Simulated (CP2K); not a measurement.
# GFN0-xTB run of GaSiNH4 (SMILES [NH]1[SiH2][GaH]1)

Aim: the energy difference between two shapes of GaSiNH4 at GFN0-xTB, from 2 runs. 

The calculation is run with CP2K 2026.2.

4 further runs of the same task are left out: 4 set aside as unsound or not needed.

## Step 1: The structure to begin with

GaSiNH4 has 7 atoms, charge 0, and is taken as a singlet. SMILES: `[NH]1[SiH2][GaH]1`. Geometry: a rough force-field guess.

Bond lengths: N1–Si2 1.801 Å, N1–Ga3 1.804 Å, Si2–Ga3 2.313 Å, N1–H4 1.045 Å, Si2–H5 1.486 Å, Si2–H6 1.480 Å. Angles: N1–Si2–Ga3 50.2°, Si2–N1–Ga3 79.8°, N1–Ga3–Si2 50.0°, N1–Si2–H5 109.4°, N1–Si2–H6 111.8°, Ga3–Si2–H5 79.7°, Ga3–Si2–H6 161.9°, Si2–N1–H4 101.4°, Ga3–N1–H4 118.7°, H5–Si2–H6 109.4°.

## Step 2: Energy and forces at GFN0-xTB

Input file mol.inp:

```
&force_eval
    method QUICKSTEP
    &dft
        charge 0
        multiplicity 1
        &qs
            method XTB
            eps_default 1.0E-10
            &xtb
                gfn_type 0
                check_atomic_charges F
            &end xtb
        &end qs
        &poisson
            periodic NONE
            poisson_solver ANALYTIC
        &end poisson
        &scf
            scf_guess ATOMIC
            eps_scf 1.0E-06
            max_scf 150
            added_mos 4
            &diagonalization
                algorithm STANDARD
            &end diagonalization
            &mixing
                method DIRECT_P_MIXING
                alpha 0.4
            &end mixing
            &smear ON
                method FERMI_DIRAC
                electronic_temperature [K] 300
            &end smear
        &end scf
        &print
            &moments
                periodic F
                reference COM
                max_moment 1
            &end moments
            &mo ON
                energies T
                occupation_numbers T
                ndigits 6
                &each
                    qs_scf 0
                &end each
                add_last NUMERIC
            &end mo
            &hirshfeld OFF
            &end hirshfeld
        &end print
    &end dft
    &subsys
        &cell
            abc [angstrom] 18.4 18.9 18.1
            periodic NONE
        &end cell
        &coord
            N     -0.593400    -0.924900     0.062400
            Si     0.198600     0.680600     0.257100
            Ga     1.004100    -1.261800    -0.705800
            H     -1.403400    -0.682400    -0.550900
            H      0.608100     1.193800    -1.075600
            H     -0.700500     1.661600     0.906000
            H      0.947800    -0.734900     1.061100
        &end coord
        &topology
            &center_coordinates
            &end center_coordinates
        &end topology
    &end subsys
    &print
        &forces ON
        &end forces
    &end print
&end force_eval

&global
    project_name mol
    run_type ENERGY_FORCE
    print_level MEDIUM
&end global
```

Run with:

```
OMP_NUM_THREADS=1 cp2k.psmp mol.inp > mol.out
```

The program printed, shortened:

```text
CP2K| version string:                                       CP2K version 2026.2
[...]
 GLOBAL| Method name                                                        CP2K
[...]
 GLOBAL| Run type                                                   ENERGY_FORCE
[...]
                             - Atoms:                                          7
[...]
                             - Spherical basis functions:                     30
[...]
 Number of electrons:                                                         16
[...]
  Fermi energy:                                                -0.32393611979316
[...]
 TB_DIPOLE| Moment [Debye]          5.00637423       5.36963681      -2.08636639
 TB_DIPOLE| Derivative [a.u.]       0.00000000       0.00000000       0.00000000
[...]
 ENERGY| Total FORCE_EVAL ( QS ) energy [hartree]             -8.152118778113451
 FORCES| Atomic forces [hartree/bohr]
 FORCES|   Atom     x               y               z               |f|
 FORCES|      1 -8.80202921E-02  3.43550858E-02 -1.42196048E-02   9.55512475E-02
 FORCES|      2 -1.97654361E-02 -6.77483964E-03  1.80175865E-02   2.75899319E-02
 FORCES|      3  6.07311748E-02 -4.64772923E-02 -3.88248893E-02   8.57658809E-02
 FORCES|      4  8.24631575E-04 -8.82820715E-03  6.51251944E-03   1.10013712E-02
 FORCES|      5  3.26784163E-03 -5.85206716E-04  1.04952430E-02   1.10077873E-02
 FORCES|      6  1.07469812E-02 -1.11515434E-02  5.09837176E-04   1.54956271E-02
 FORCES|      7  3.22150989E-02  3.94620034E-02  1.75093078E-02   5.38668560E-02
 FORCES| Sum    -5.55111512E-17  9.02056208E-17  4.16333634E-17
 FORCES| Total atomic force                                       1.13806322E-16
[...]
```

Run time: 0.47 s. Hardware: 1 thread of Arm Neoverse N1, shared host; peak memory 0.14 GiB.

## Step 3: The distorted shape, same level

Input file gas.inp:

```
&GLOBAL
  PROJECT gas
  RUN_TYPE ENERGY_FORCE
  PRINT_LEVEL MEDIUM
&END GLOBAL
&FORCE_EVAL
  METHOD Quickstep
  &DFT
    &QS
      METHOD XTB
      EPS_DEFAULT 1.0E-10
      &XTB
        GFN_TYPE 0
        CHECK_ATOMIC_CHARGES F
      &END XTB
    &END QS
    &POISSON
      PERIODIC NONE
      POISSON_SOLVER ANALYTIC
    &END POISSON
    &SCF
      SCF_GUESS ATOMIC
      EPS_SCF 1.0E-06
      MAX_SCF 150
      ADDED_MOS 4
      &DIAGONALIZATION
        ALGORITHM STANDARD
      &END DIAGONALIZATION
      &MIXING
        METHOD DIRECT_P_MIXING
        ALPHA 0.4
      &END MIXING
      &SMEAR ON
        METHOD FERMI_DIRAC
        ELECTRONIC_TEMPERATURE [K] 300
      &END SMEAR
    &END SCF
    &PRINT
      &MOMENTS
        PERIODIC F
        REFERENCE COM
        MAX_MOMENT 1
      &END MOMENTS
      &MO ON
        ENERGIES T
        OCCUPATION_NUMBERS T
        NDIGITS 6
        &EACH
          QS_SCF 0
        &END EACH
        ADD_LAST NUMERIC
      &END MO
      &HIRSHFELD OFF
      &END HIRSHFELD
    &END PRINT
  &END DFT
  &SUBSYS
    &CELL
      ABC 18.4 19 18.2
      PERIODIC NONE
    &END CELL
    &COORD
      N     -0.516892    -0.930837     0.062023
      Si     0.211641     0.580013     0.254150
      Ga     1.031662    -1.283129    -0.828402
      H     -1.416798    -0.814239    -0.663620
      H      0.721890     1.171051    -1.106914
      H     -0.704061     1.731145     1.049451
      H      0.932809    -0.785675     0.977675
    &END COORD
    &TOPOLOGY
      &CENTER_COORDINATES
      &END CENTER_COORDINATES
    &END TOPOLOGY
  &END SUBSYS
  &PRINT
    &FORCES ON
    &END FORCES
  &END PRINT
&END FORCE_EVAL
```

Run with:

```
OMP_NUM_THREADS=1 cp2k.psmp gas.inp > gas.out
```

The program printed, shortened:

```text
CP2K| version string:                                       CP2K version 2026.2
[...]
 GLOBAL| Method name                                                        CP2K
[...]
 GLOBAL| Run type                                                   ENERGY_FORCE
[...]
                             - Atoms:                                          7
[...]
                             - Spherical basis functions:                     30
[...]
 Number of electrons:                                                         16
[...]
  Fermi energy:                                                -0.31329551481660
[...]
 TB_DIPOLE| Moment [Debye]          4.90923637       2.81171968      -2.62191204
 TB_DIPOLE| Derivative [a.u.]       0.00000000       0.00000000       0.00000000
[...]
 ENERGY| Total FORCE_EVAL ( QS ) energy [hartree]             -8.127992320663601
 FORCES| Atomic forces [hartree/bohr]
 FORCES|   Atom     x               y               z               |f|
 FORCES|      1 -1.37268463E-01  7.98092697E-03 -4.81545699E-02   1.45688671E-01
 FORCES|      2 -1.55943249E-02  3.69372617E-02  2.55978817E-02   4.75688534E-02
 FORCES|      3  5.74993905E-02 -4.54925564E-02 -3.97928954E-02   8.34219823E-02
 FORCES|      4  3.11177403E-02 -5.73878443E-03  3.21016195E-02   4.50750639E-02
 FORCES|      5 -5.31654387E-03 -4.84463611E-03  2.44457601E-02   2.54819804E-02
 FORCES|      6  2.50837474E-02 -3.05855575E-02 -1.71675734E-02   4.31207176E-02
 FORCES|      7  4.44784540E-02  4.17433457E-02  2.29697774E-02   6.51801385E-02
 FORCES| Sum    -1.31838984E-16 -9.02056208E-17 -9.36750677E-17
 FORCES| Total atomic force                                       1.85185286E-16
[...]
```

Wall time 0.47 s (1 thread of Arm Neoverse N1, shared host); peak memory 0.14 GiB.

## Step 4: Outcome

At GFN0-xTB:

```
                                                  quantity         value
                                 first shape: total energy   -8.15212 Eh
    first shape: dipole moment (from atomic charges alone)        7.63 D
                                  first shape: HOMO energy     -10.18 eV
                                  first shape: LUMO energy      -7.92 eV
                                first shape: HOMO–LUMO gap       2.26 eV
                            first shape: dispersion energy  -4.98 kJ/mol
                     first shape: largest force on an atom    4.913 eV/Å
                             distorted shape: total energy   -8.12799 Eh
distorted shape: dipole moment (from atomic charges alone)        6.24 D
                              distorted shape: HOMO energy     -10.28 eV
                              distorted shape: LUMO energy      -7.63 eV
                            distorted shape: HOMO–LUMO gap       2.66 eV
                        distorted shape: dispersion energy  -4.86 kJ/mol
                 distorted shape: largest force on an atom    7.492 eV/Å
                    energy change with the atoms displaced      0.657 eV
```

With the atoms displaced the energy rises by 0.66 eV (63.3 kJ/mol). The first shape isn't relaxed at this level, so the change isn't measured from a minimum. The largest force (first shape) is 4.91 eV/Å: the shape isn't a stationary point for this species at this level. The dipole (first shape) comes from point charges on the atoms alone, without atomic dipoles, so it is partial. The dipole (distorted shape) comes from point charges on the atoms alone, without atomic dipoles, so it is partial.
